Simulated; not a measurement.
**AgBiSCl2: further runs on the relaxed cell**

An exercise on one series of results from a longer session: the logs are not shown, and one member is left open.

Program: an electronic-structure code. Level of theory: DFT PBE, scalar-relativistic, plane waves, PAW. These are calculated values, not measurements.

## The starting structure

Symmetry: Cmcm, No. 63, orthorhombic system. Conventional cell: a = 4.078 Å, b = 14.189 Å, c = 8.690 Å, α = 90.00°, β = 90.00°, γ = 90.00°. Around Ag (site symmetry 2/m) lie 2 S at 2.46 Å and 4 Cl at 3.09 Å. Bi (site symmetry m2m) is surrounded by 2 S at 2.71 Å and 6 Cl at 2.80 to 3.22 Å. S (site symmetry m2m) is surrounded by 2 Ag at 2.46 Å and 2 Bi at 2.71 Å. Cl (site symmetry m) is surrounded by 3 Bi at 2.80 to 3.22 Å and 2 Ag at 3.09 Å.

Structure file:

```
Ag Bi S Cl
1.0
     2.03899   -7.09447    0.00000
     2.03899    7.09447    0.00000
     0.00000    0.00000    8.68979
Ag Bi S Cl
2 2 2 4
Direct
  0.00000 0.00000 0.50000
  0.00000 0.00000 0.00000
  0.70782 0.29218 0.25000
  0.29218 0.70782 0.75000
  0.08171 0.91829 0.25000
  0.91829 0.08171 0.75000
  0.65945 0.34055 0.56295
  0.34055 0.65945 0.06295
  0.34055 0.65945 0.43705
  0.65945 0.34055 0.93705
```

This cell was relaxed beforehand with the same method: volume 25.14 Å³/atom, gap on the mesh 1.08 eV.

The first run:

Contents of input.yaml:

```yaml
crystal:
  lattice:
    - [2.0389920708, -7.0944686433, 0.0]
    - [2.0389920708, 7.0944686433, 0.0]
    - [0.0, 0.0, 8.6897858671]
  atoms:
    - { symbol: Ag, position: [0.0, 0.0, 0.5] }
    - { symbol: Ag, position: [0.0, 0.0, 0.0] }
    - { symbol: Bi, position: [0.7078191761, 0.2921808239, 0.25] }
    - { symbol: Bi, position: [0.2921808239, 0.7078191761, 0.75] }
    - { symbol: S, position: [0.0817118467, 0.9182881533, 0.25] }
    - { symbol: S, position: [0.9182881533, 0.0817118467, 0.75] }
    - { symbol: Cl, position: [0.6594522772, 0.3405477228, 0.5629491888] }
    - { symbol: Cl, position: [0.3405477228, 0.6594522772, 0.0629491888] }
    - { symbol: Cl, position: [0.3405477228, 0.6594522772, 0.4370508112] }
    - { symbol: Cl, position: [0.6594522772, 0.3405477228, 0.9370508112] }
basis:
  ecutwfc: 420
kpoints:
  mp_grid: { grid: [8, 8, 4] }
hamiltonian:
  xc: pbesol
scf:
  occupations: { method: gaussian, width: 0.02 }
output:
  forces: true
  stress: true
  eigenvalues: true
relax:
  adjacent_minimum: "off"
  f_tol: 0.005
  max_steps: 50
  cell: { stress_tol: 0.05 }
```

On the command line:

```
dft run input.yaml --threads 4 --pin off --max-ram 10240MiB --backend cpu --events-out ev --progress --plain --runs-dir out
```

Among the steps run: The cell under PBEsol; Relaxing with PBE+D3(BJ); Relaxing with LDA; The cell under r2SCAN.

One table of the session follows, with a row left open; its other results are not shown here.

```
functional  a (Å)  b (Å)  c (Å)  volume (Å³/atom)  gap on the mesh (eV)
       PBE  7.382  7.382  8.690             25.14                  1.08
    PBEsol  7.081  7.081  8.598             23.28                  1.04
PBE+D3(BJ)  7.120  7.120  8.679             23.69                  1.12
       LDA  6.884  6.884  8.557             22.28                  0.96
    r2SCAN      ?      ?      ?                 ?                     ?
```

Estimate the missing values for r2SCAN.

The run gave: a (Å): 7.212; b (Å): 7.212; c (Å): 8.739; volume (Å³/atom): 24.34; gap on the mesh (eV): 1.32. In the column «a (Å)» it lies between PBE+D3(BJ) (7.120) and PBE (7.382).

The volumes rise in the order LDA, PBEsol, PBE+D3(BJ), r2SCAN, PBE, over 12.8 %. r2SCAN comes nearest to the reported cell (+1.3 %). Spin-orbit coupling is left out, which matters for the bands of Bi.

Wall-clock times with 10 atoms in the input, where recorded: PBE+D3(BJ) cell relaxation, 65 s; PBEsol cell relaxation, 66 s; PBE cell relaxation, 74 s; LDA cell relaxation, 79 s; r2SCAN cell relaxation, 2 min. They ran on 4 threads of AMD EPYC 9B14 (Zen 4). Each time covers all that its run computed. The hosts were shared, and the program was a development build.
